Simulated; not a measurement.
# CH3BOSi: molecular dynamics

The plan is to follow the molecule's vibrations and see whether its bonds hold. The start is relaxed first. Runs: 150 steps of 1 fs at constant energy, with velocities drawn for 500 K; 150 steps of 0.5 fs at constant energy, with velocities drawn for 300 K. SMILES of the start: C#[Si]BO.

All numbers below are computed with an electronic-structure code (RKS B3LYP/def2-SVP).

## 1. Starting point

Bond lengths: C1–Si2 1.696 Å, Si2–B3 1.918 Å, B3–O4 1.349 Å, C1–H5 1.075 Å, B3–H6 1.193 Å, O4–H7 0.956 Å. Angles: C1–Si2–B3 159.2°, Si2–C1–H5 130.8°, Si2–B3–O4 118.6°, Si2–B3–H6 120.6°, O4–B3–H6 120.8°, B3–O4–H7 118.5°.

As a file:

```xyz
7

C    -2.3444    0.3295   -1.0642
Si   -0.8635   -0.0242   -0.3163
B     0.9528    0.1974    0.2575
O     1.5162   -0.7719    1.0069
H    -3.2529   -0.2420   -1.1300
H     1.5701    1.1719   -0.0450
H     2.4217   -0.6606    1.2910
```

## 2. Relaxing the start

The input, input.yaml:

```yaml
crystal:
  periodic: [false, false, false]
  atoms:
    - { symbol: C, position_ang: [-2.34438, 0.32946, -1.06418] }
    - { symbol: Si, position_ang: [-0.86353, -0.02416, -0.31626] }
    - { symbol: B, position_ang: [0.9528, 0.19736, 0.25745] }
    - { symbol: O, position_ang: [1.51616, -0.77194, 1.00693] }
    - { symbol: H, position_ang: [-3.25286, -0.24198, -1.12996] }
    - { symbol: H, position_ang: [1.57014, 1.1719, -0.04502] }
    - { symbol: H, position_ang: [2.42168, -0.66064, 1.29103] }
basis:
  gaussian: { orbitals: def2-SVP }
hamiltonian:
  xc: b3lyp
relax:
  f_tol: 0.02
  max_steps: 40
```

Started as:

```
$ dft run input.yaml --threads 1 --pin off --max-ram 2048MiB --backend cpu --events-out ev --progress --plain --runs-dir out
```

Log:

```text
Warning: RAYON_NUM_THREADS=1 ignored (pool sized by the plan → 1); use --threads N
The last accepted step is kept in <dir> (removed where the run ends without a failure and the disk answers)
Engine: dft, aarch64-unknown-linux-gnu
Functional definition: B3LYP
  parameter a0 = 0.2
  parameter ax = 0.72
  parameter ac = 0.81
  exchange = (1 - a0 - ax)*slater_x + ax*b88_x + a0*exact_x
  correlation = (1 - ac)*vwn_rpa_c + ac*lyp_c
802 factors; integrals over basis functions are off by at most 3.5e-4 eV
mean field evaluation 1: about -11662.8410 eV, gradient 7.7e1 eV
mean field evaluation 2: about -11601.2251 eV, gradient 1.3e2 eV
mean field evaluation 4: about -11674.9409 eV, gradient 3.6e1 eV
mean field evaluation 8: about -11678.8756 eV, gradient 5.0e-1 eV
mean field evaluation 16: about -11678.8895 eV, gradient 6.8e-5 eV
mean field -11678.88954956 eV, -429.1912747106 hartree, gradient 6.8e-5 eV, S^2 0.000000; 0 other end points of the search recorded, 0 dependent functions left out
the calculation of the forces begins
reference -11678.88977225 eV, -429.1912828943 hartree; 18, 18 occupied and 57, 57 virtual orbitals, 802 factors
relax step   1: F+E_penalty+E_count = -11678.88954956 eV  Δ(F+E_penalty+E_count) = +0.000e0 eV  max|allowed force component| = 2.807e0 eV/Å  Δτ_max = 0.0000 Å  (28 SCF iters, accepted)
these checks for a lower state are left out or cut short: starts, cluster_reference, orbital_swaps, neighbouring_geometries, increment
802 factors; integrals over basis functions are off by at most 4.0e-4 eV
mean field -11679.06381292 eV, -429.1976787711 hartree, gradient 1.2e-5 eV, S^2 0.000000; 0 other end points of the search recorded, 0 dependent functions left out
the calculation of the forces begins
reference -11679.06403521 eV, -429.1976869399 hartree; 18, 18 occupied and 57, 57 virtual orbitals, 802 factors
relax step   2: F+E_penalty+E_count = -11679.06381292 eV  Δ(F+E_penalty+E_count) = -1.743e-1 eV  max|allowed force component| = 1.325e0 eV/Å  Δτ_max = 0.1143 Å  (33 SCF iters, accepted)
these checks for a lower state are left out or cut short: starts, cluster_reference, orbital_swaps, neighbouring_geometries, increment
802 factors; integrals over basis functions are off by at most 4.3e-4 eV
mean field evaluation 32: about -11679.1296 eV, gradient 1.0e-5 eV
mean field -11679.12955897 eV, -429.2000948939 hartree, gradient 1.0e-5 eV, S^2 0.000000; 0 other end points of the search recorded, 0 dependent functions left out
the calculation of the forces begins
reference -11679.12978321 eV, -429.2001031345 hartree; 18, 18 occupied and 57, 57 virtual orbitals, 802 factors
relax step   3: F+E_penalty+E_count = -11679.12955897 eV  Δ(F+E_penalty+E_count) = -6.575e-2 eV  max|allowed force component| = 1.722e0 eV/Å  Δτ_max = 0.1942 Å  (32 SCF iters, accepted)
these checks for a lower state are left out or cut short: starts, cluster_reference, orbital_swaps, neighbouring_geometries, increment
802 factors; integrals over basis functions are off by at most 4.2e-4 eV
mean field -11679.23730703 eV, -429.2040545620 hartree, gradient 2.0e-5 eV, S^2 0.000000; 0 other end points of the search recorded, 0 dependent functions left out
the calculation of the forces begins
reference -11679.23752732 eV, -429.2040626576 hartree; 18, 18 occupied and 57, 57 virtual orbitals, 802 factors
relax step   4: F+E_penalty+E_count = -11679.23730703 eV  Δ(F+E_penalty+E_count) = -1.077e-1 eV  max|allowed force component| = 3.984e-1 eV/Å  Δτ_max = 0.2000 Å  (33 SCF iters, accepted)
these checks for a lower state are left out or cut short: starts, cluster_reference, orbital_swaps, neighbouring_geometries, increment
802 factors; integrals over basis functions are off by at most 4.0e-4 eV
mean field -11679.23304993 eV, -429.2038981166 hartree, gradient 1.9e-5 eV, S^2 0.000000; 0 other end points of the search recorded, 0 dependent functions left out
the calculation of the forces begins
reference -11679.23327012 eV, -429.2039062084 hartree; 18, 18 occupied and 57, 57 virtual orbitals, 802 factors
relax step   5: F+E_penalty+E_count = -11679.23304993 eV  Δ(F+E_penalty+E_count) = +4.257e-3 eV  max|allowed force component| = 1.160e0 eV/Å  Δτ_max = 0.0549 Å  (32 SCF iters, rejected (line search))
these checks for a lower state are left out or cut short: starts, cluster_reference, orbital_swaps, neighbouring_geometries, increment
802 factors; integrals over basis functions are off by at most 4.1e-4 eV
mean field -11679.25744151 eV, -429.2047944905 hartree, gradient 2.0e-5 eV, S^2 0.000000; 0 other end points of the search recorded, 0 dependent functions left out
the calculation of the forces begins
reference -11679.25766143 eV, -429.2048025725 hartree; 18, 18 occupied and 57, 57 virtual orbitals, 802 factors
relax step   6: F+E_penalty+E_count = -11679.25744151 eV  Δ(F+E_penalty+E_count) = -2.013e-2 eV  max|allowed force component| = 1.143e-1 eV/Å  Δτ_max = 0.0273 Å  (32 SCF iters, accepted)
these checks for a lower state are left out or cut short: starts, cluster_reference, orbital_swaps, neighbouring_geometries, increment
802 factors; integrals over basis functions are off by at most 4.1e-4 eV
mean field -11679.26536825 eV, -429.2050857928 hartree, gradient 2.0e-5 eV, S^2 0.000000; 0 other end points of the search recorded, 0 dependent functions left out
the calculation of the forces begins
reference -11679.26558807 eV, -429.2050938709 hartree; 18, 18 occupied and 57, 57 virtual orbitals, 802 factors
relax step   7: F+E_penalty+E_count = -11679.26536825 eV  Δ(F+E_penalty+E_count) = -7.927e-3 eV  max|allowed force component| = 9.478e-2 eV/Å  Δτ_max = 0.0608 Å  (31 SCF iters, accepted)
these checks for a lower state are left out or cut short: starts, cluster_reference, orbital_swaps, neighbouring_geometries, increment
802 factors; integrals over basis functions are off by at most 4.4e-4 eV
mean field evaluation 64: about -11679.2676 eV, gradient 1.5e-4 eV
mean field -11679.26761204 eV, -429.2051682505 hartree, gradient 1.1e-5 eV, S^2 0.000000; 0 other end points of the search recorded, 0 dependent functions left out
the calculation of the forces begins
reference -11679.26783119 eV, -429.2051763042 hartree; 18, 18 occupied and 57, 57 virtual orbitals, 802 factors
relax step   8: F+E_penalty+E_count = -11679.26761204 eV  Δ(F+E_penalty+E_count) = -2.244e-3 eV  max|allowed force component| = 1.538e-1 eV/Å  Δτ_max = 0.0848 Å  (33 SCF iters, accepted)
these checks for a lower state are left out or cut short: starts, cluster_reference, orbital_swaps, neighbouring_geometries, increment
802 factors; integrals over basis functions are off by at most 4.2e-4 eV
mean field -11679.26859546 eV, -429.2052043905 hartree, gradient 2.0e-5 eV, S^2 0.000000; 0 other end points of the search recorded, 0 dependent functions left out
the calculation of the forces begins
reference -11679.26881482 eV, -429.2052124518 hartree; 18, 18 occupied and 57, 57 virtual orbitals, 802 factors
relax step   9: F+E_penalty+E_count = -11679.26859546 eV  Δ(F+E_penalty+E_count) = -9.834e-4 eV  max|allowed force component| = 5.769e-2 eV/Å  Δτ_max = 0.0166 Å  (32 SCF iters, accepted)
these checks for a lower state are left out or cut short: starts, cluster_reference, orbital_swaps, neighbouring_geometries, increment
802 factors; integrals over basis functions are off by at most 4.3e-4 eV
mean field -11679.26907038 eV, -429.2052218434 hartree, gradient 2.2e-5 eV, S^2 0.000000; 0 other end points of the search recorded, 0 dependent functions left out
the calculation of the forces begins
reference -11679.26928969 eV, -429.2052299031 hartree; 18, 18 occupied and 57, 57 virtual orbitals, 802 factors
relax step  10: F+E_penalty+E_count = -11679.26907038 eV  Δ(F+E_penalty+E_count) = -4.749e-4 eV  max|allowed force component| = 1.269e-2 eV/Å  Δτ_max = 0.0066 Å  (27 SCF iters, accepted)
802 factors; integrals over basis functions are off by at most 4.3e-4 eV
mean field evaluation 96: about -11679.2691 eV, gradient 4.4e-4 eV
mean field -11679.26907038 eV, -429.2052218434 hartree, gradient 2.2e-5 eV, S^2 0.000000; 1 other end points of the search recorded, 0 dependent functions left out
the calculation of the forces begins
reference -11679.26928969 eV, -429.2052299031 hartree; 18, 18 occupied and 57, 57 virtual orbitals, 802 factors
Total energy: -11679.26928969 eV, -429.2052299031 hartree
Atom 0 at    -2.222001     0.180890    -0.955247 Å, force     0.002094    -0.000815     0.002154 eV/Å
Atom 1 at    -0.992947    -0.477281    -0.099058 Å, force    -0.001807     0.000249    -0.000700 eV/Å
Atom 2 at     0.901757     0.072802     0.310347 Å, force    -0.004118    -0.012691     0.004662 eV/Å
Atom 3 at     1.666157    -0.749304     1.048354 Å, force     0.000776    -0.000056    -0.000179 eV/Å
Atom 4 at    -3.215791     0.260139    -1.387651 Å, force    -0.001755     0.000558    -0.001513 eV/Å
Atom 5 at     1.301251     1.128352    -0.117688 Å, force     0.005155     0.011938    -0.004588 eV/Å
Atom 6 at     2.561584    -0.415598     1.200934 Å, force    -0.000345     0.000818     0.000165 eV/Å
Dipole moment:     0.660474     0.033646     0.233530 e Å
```

Run time: 29 s. Hardware: 1 thread of Arm Neoverse V1, shared host; peak memory 0.16 GiB.

Step by step:

```csv
step,energy from step 1 (eV),largest force component (eV/Å)
1,0.0000,2.8075
2,-0.1743,1.3252
3,-0.2400,1.7222
4,-0.3478,0.3984
5x,-0.3435,1.1603
6,-0.3679,0.1143
7,-0.3758,0.0948
8,-0.3781,0.1538
9,-0.3790,0.0577
10,-0.3795,0.0127
```

Step 1 is the start. 1 step was tried and not accepted (marked x).

After: Bond lengths: C1–Si2 1.636 Å, Si2–B3 2.015 Å, B3–O4 1.343 Å, C1–H5 1.087 Å, B3–H6 1.207 Å, O4–H7 0.968 Å. Angles: C1–Si2–B3 134.7°, Si2–C1–H5 157.6°, Si2–B3–O4 118.7°, Si2–B3–H6 118.5°, O4–B3–H6 122.8°, B3–O4–H7 113.7°.

## 3. Run 1

150 steps of 1 fs at constant energy, with velocities drawn for 500 K, from the relaxed start.

The input, input.yaml:

```yaml
crystal:
  periodic: [false, false, false]
  atoms:
    - { symbol: C, position_ang: [-2.222001, 0.18089, -0.955247] }
    - { symbol: Si, position_ang: [-0.992947, -0.477281, -0.099058] }
    - { symbol: B, position_ang: [0.901757, 0.072802, 0.310347] }
    - { symbol: O, position_ang: [1.666157, -0.749304, 1.048354] }
    - { symbol: H, position_ang: [-3.215791, 0.260139, -1.387651] }
    - { symbol: H, position_ang: [1.301251, 1.128352, -0.117688] }
    - { symbol: H, position_ang: [2.561584, -0.415598, 1.200934] }
basis:
  gaussian: { orbitals: def2-SVP }
hamiltonian:
  xc: b3lyp
md:
  timestep: 1.0
  n_steps: 150
  ensemble: nve
  temperature: 500.0
  initial_velocities: maxwell_boltzmann
  seed: 411741
```

Started as:

```
$ dft run input.yaml --threads 1 --pin off --max-ram 2048MiB --backend cpu --events-out ev --progress --plain --runs-dir out
```

Log (excerpt; [...] marks lines left out):

```text
Warning: RAYON_NUM_THREADS=1 ignored (pool sized by the plan → 1); use --threads N
[...]
[... 1 set-up line as earlier in the session ...]
[...]
807 factors; integrals over basis functions are off by at most 3.0e-4 eV
[...]
mean field -11679.26906727 eV, -429.2052217293 hartree, gradient 2.1e-5 eV, S^2 0.000000; 0 other end points of the search recorded, 0 dependent functions left out
[...]
reference -11679.26928683 eV, -429.2052297978 hartree; 18, 18 occupied and 57, 57 virtual orbitals, 807 factors
md step     0: t =     0.00 fs  T =   500.0 K  F+E_penalty+E_count = -11679.26906727 eV  E_kin = 0.323150 eV  conserved = -11678.94591727 eV  (28 SCF iters)
[...]
md step    19: t =    19.00 fs  T =   276.4 K  F+E_penalty+E_count = -11679.12239541 eV  E_kin = 0.178616 eV  conserved = -11678.94377944 eV  (33 SCF iters)
[...]
md step    38: t =    38.00 fs  T =   256.3 K  F+E_penalty+E_count = -11679.10919448 eV  E_kin = 0.165619 eV  conserved = -11678.94357597 eV  (32 SCF iters)
[...]
md step    57: t =    57.00 fs  T =   367.6 K  F+E_penalty+E_count = -11679.18247656 eV  E_kin = 0.237584 eV  conserved = -11678.94489299 eV  (33 SCF iters)
[...]
md step    74: t =    74.00 fs  T =   304.8 K  F+E_penalty+E_count = -11679.13753388 eV  E_kin = 0.197022 eV  conserved = -11678.94051152 eV  (32 SCF iters)
md step    75: t =    75.00 fs  T =   336.4 K  F+E_penalty+E_count = -11679.15916935 eV  E_kin = 0.217426 eV  conserved = -11678.94174346 eV  (32 SCF iters)
```

## 4. More of the same log: dynamics from the start

The log, continued (excerpt; [...] marks lines left out):

```text
md step    76: t =    76.00 fs  T =   369.6 K  F+E_penalty+E_count = -11679.18252531 eV  E_kin = 0.238882 eV  conserved = -11678.94364310 eV  (32 SCF iters)
[...]
md step    94: t =    94.00 fs  T =   275.1 K  F+E_penalty+E_count = -11679.11960445 eV  E_kin = 0.177814 eV  conserved = -11678.94179014 eV  (32 SCF iters)
[...]
md step   112: t =   112.00 fs  T =   113.4 K  F+E_penalty+E_count = -11679.01294042 eV  E_kin = 0.073282 eV  conserved = -11678.93965799 eV  (33 SCF iters)
[...]
md step   130: t =   130.00 fs  T =   271.9 K  F+E_penalty+E_count = -11679.11812377 eV  E_kin = 0.175723 eV  conserved = -11678.94240109 eV  (32 SCF iters)
[...]
md step   148: t =   148.00 fs  T =   345.7 K  F+E_penalty+E_count = -11679.16629743 eV  E_kin = 0.223403 eV  conserved = -11678.94289420 eV  (32 SCF iters)
[...]
md step   149: t =   149.00 fs  T =   275.3 K  F+E_penalty+E_count = -11679.11946522 eV  E_kin = 0.177944 eV  conserved = -11678.94152159 eV  (32 SCF iters)
[...]
md step   150: t =   150.00 fs  T =   212.0 K  F+E_penalty+E_count = -11679.07772524 eV  E_kin = 0.136996 eV  conserved = -11678.94072894 eV  (28 SCF iters)
Total energy: -11679.07795239 eV, -429.1981983871 hartree
Atom 0 at    -1.832799    -0.113332    -1.265265 Å, force    -0.176480     0.253273    -1.728745 eV/Å
Atom 1 at    -1.163229    -0.313514     0.171724 Å, force     1.037725    -0.210239     1.865616 eV/Å
Atom 2 at     0.792609     0.135011     0.644964 Å, force    -0.117619     1.726602     0.135888 eV/Å
Atom 3 at     1.700507    -0.838617     0.598310 Å, force     0.114926    -0.281891    -0.132515 eV/Å
Atom 4 at    -2.343003    -0.135915    -2.218850 Å, force    -0.358336     0.010621     0.068284 eV/Å
Atom 5 at     1.098054     1.361640     0.941951 Å, force    -0.427674    -1.557341    -0.369637 eV/Å
Atom 6 at     2.624103    -0.559427     0.676618 Å, force    -0.072542     0.058974     0.161109 eV/Å
Dipole moment:     0.654560     0.051217     0.218177 e Å
```

It took 5.8 min on 1 thread of Arm Neoverse V1, shared host; peak memory 0.13 GiB.

## 5. The trajectory

One step in 11; energies are changes from step 0:

```
time (fs)  T (K)  potential energy change (meV/atom)  total energy change (meV/atom)
      0.0    500                                 0.0                            0.00
     11.0    229                                25.6                            0.60
     22.0    206                                28.0                            0.88
     33.0    270                                21.9                            0.67
     44.0    337                                15.2                            0.18
     55.0    274                                21.6                            0.72
     66.0    195                                28.9                            0.73
     77.0    363                                12.8                            0.17
     88.0    227                                25.9                            0.70
     99.0    335                                16.0                            0.74
    110.0    158                                32.1                            0.57
    121.0    389                                10.4                            0.15
    132.0    188                                29.7                            0.87
    143.0    281                                20.9                            0.66
    150.0    212                                27.3                            0.74
```

time (fs), T (K) and a bar:
```
      0.0        500 ##############################
      7.0        266 ############
     13.0        294 ##############
     20.0        250 ##########
     26.0        445 ##########################
     33.0        270 ############
     39.0        264 ###########
     46.0        300 ##############
     52.0        345 ##################
     59.0        268 ############
     65.0        249 ##########
     72.0        341 #################
     78.0        297 ##############
     85.0        195 ######
     91.0        285 #############
     98.0        345 ##################
    104.0        304 ##############
    111.0        120 
    117.0        318 ################
    124.0        277 ############
    130.0        272 ############
    137.0        136 #
    143.0        281 #############
    150.0        212 #######
```

Maxima of the velocity power spectrum (cm⁻¹, relative height; resolution about 440 cm⁻¹): 670 (80), 1170 (35), 2610 (57).

## 6. Frames from the trajectory

Positions (Å) and forces (eV/Å):

```xyz
7
time_fs=19.0 T=276 dE=0.1467
C    -2.216    0.158   -1.012    2.001   -0.393    0.872
Si   -0.997   -0.465   -0.046   -1.809    0.386   -0.899
B     0.861    0.103    0.361    0.776   -0.029    0.008
O     1.683   -0.773    1.000    0.181    0.666   -0.446
H    -2.994    0.262   -1.750   -0.534   -0.128    0.026
H     1.238    1.180   -0.091   -0.063   -0.363    0.275
H     2.618   -0.479    0.985   -0.553   -0.140    0.164
7
time_fs=38.0 T=256 dE=0.1599
C    -2.098    0.135   -1.103   -0.444    0.034    0.103
Si   -1.056   -0.449   -0.005    1.417   -0.087    0.611
B     0.867    0.113    0.379    0.300    0.264    0.171
O     1.704   -0.785    0.929    0.084   -0.085    0.146
H    -3.130    0.062   -1.365   -0.800    0.221   -0.778
H     1.236    1.268    0.188   -0.279   -0.353   -0.050
H     2.583   -0.452    1.179   -0.279    0.006   -0.203
7
time_fs=56.0 T=343 dE=0.1025
C    -2.117    0.075   -1.128    0.965    0.148    0.300
Si   -1.058   -0.423    0.034   -0.573    0.039   -0.510
B     0.861    0.111    0.418   -0.836   -0.897    0.097
O     1.721   -0.802    0.875    0.160   -0.058    0.127
H    -2.887    0.296   -1.858   -0.258   -0.239    0.154
H     1.088    1.247    0.326    0.367    1.112   -0.101
H     2.554   -0.400    1.159    0.174   -0.105   -0.067
7
time_fs=75.0 T=336 dE=0.1099
C    -2.059    0.068   -1.189    0.523   -0.405    0.620
Si   -1.071   -0.404    0.068   -0.914    0.175   -0.755
B     0.815    0.111    0.505    0.332    1.613   -0.528
O     1.727   -0.813    0.824   -0.465   -0.357   -0.046
H    -2.891   -0.013   -1.902    0.245    0.080    0.277
H     1.113    1.349    0.369   -0.272   -1.309    0.237
H     2.621   -0.471    0.837    0.551    0.203    0.194
7
time_fs=94.0 T=275 dE=0.1495
C    -1.964    0.016   -1.204   -1.990    0.102   -1.576
Si   -1.106   -0.384    0.088    1.585   -0.234    1.582
B     0.813    0.159    0.530    0.115   -1.989    0.027
O     1.717   -0.827    0.756   -0.526    0.093   -0.104
H    -2.887   -0.089   -1.800    0.628    0.261    0.023
H     1.126    1.262    0.603    0.232    1.612    0.052
H     2.620   -0.538    0.946   -0.044    0.156   -0.004
7
time_fs=112.0 T=113 dE=0.2561
C    -1.978   -0.057   -1.241    1.024    0.427    0.099
Si   -1.093   -0.359    0.137   -1.133    0.095   -1.059
B     0.808    0.154    0.537    0.014    1.278    0.546
O     1.701   -0.840    0.692    0.273    0.521    0.242
H    -2.572    0.189   -2.144    0.025   -0.471    0.852
H     1.020    1.407    0.820   -0.099   -1.681   -0.412
H     2.533   -0.523    1.087   -0.103   -0.169   -0.268
7
time_fs=131.0 T=197 dE=0.2024
C    -1.859   -0.056   -1.300   -0.654   -0.490    0.733
Si   -1.124   -0.336    0.164   -0.315    0.096   -0.656
B     0.776    0.133    0.612   -0.476   -1.488   -0.477
O     1.693   -0.831    0.643    0.923   -0.396    0.085
H    -2.771   -0.215   -1.903    0.628    0.279   -0.091
H     1.048    1.214    0.797    0.453    2.185    0.404
H     2.608   -0.510    0.780   -0.560   -0.185    0.002
7
time_fs=150.0 T=212 dE=0.1913
C    -1.833   -0.113   -1.265   -0.176    0.253   -1.729
Si   -1.163   -0.314    0.172    1.038   -0.210    1.866
B     0.793    0.135    0.645   -0.118    1.727    0.136
O     1.700   -0.839    0.598    0.115   -0.282   -0.133
H    -2.343   -0.136   -2.219   -0.358    0.011    0.068
H     1.098    1.362    0.942   -0.428   -1.557   -0.370
H     2.624   -0.559    0.677   -0.072    0.059    0.161
```

Reading of run 1. The temperature starts at 500 K and averages 272 K in the second half, where it ranges from 113 to 403 K; a mean near half the start is what vibrations about a minimum give, since they share energy equally between motion and strain. The total energy strays from its start by at most 1.10 meV/atom, 4.3 % of the mean kinetic energy, fair for a step of 1 fs. No bond forms or breaks.

(Continued in part 2 of 2.)
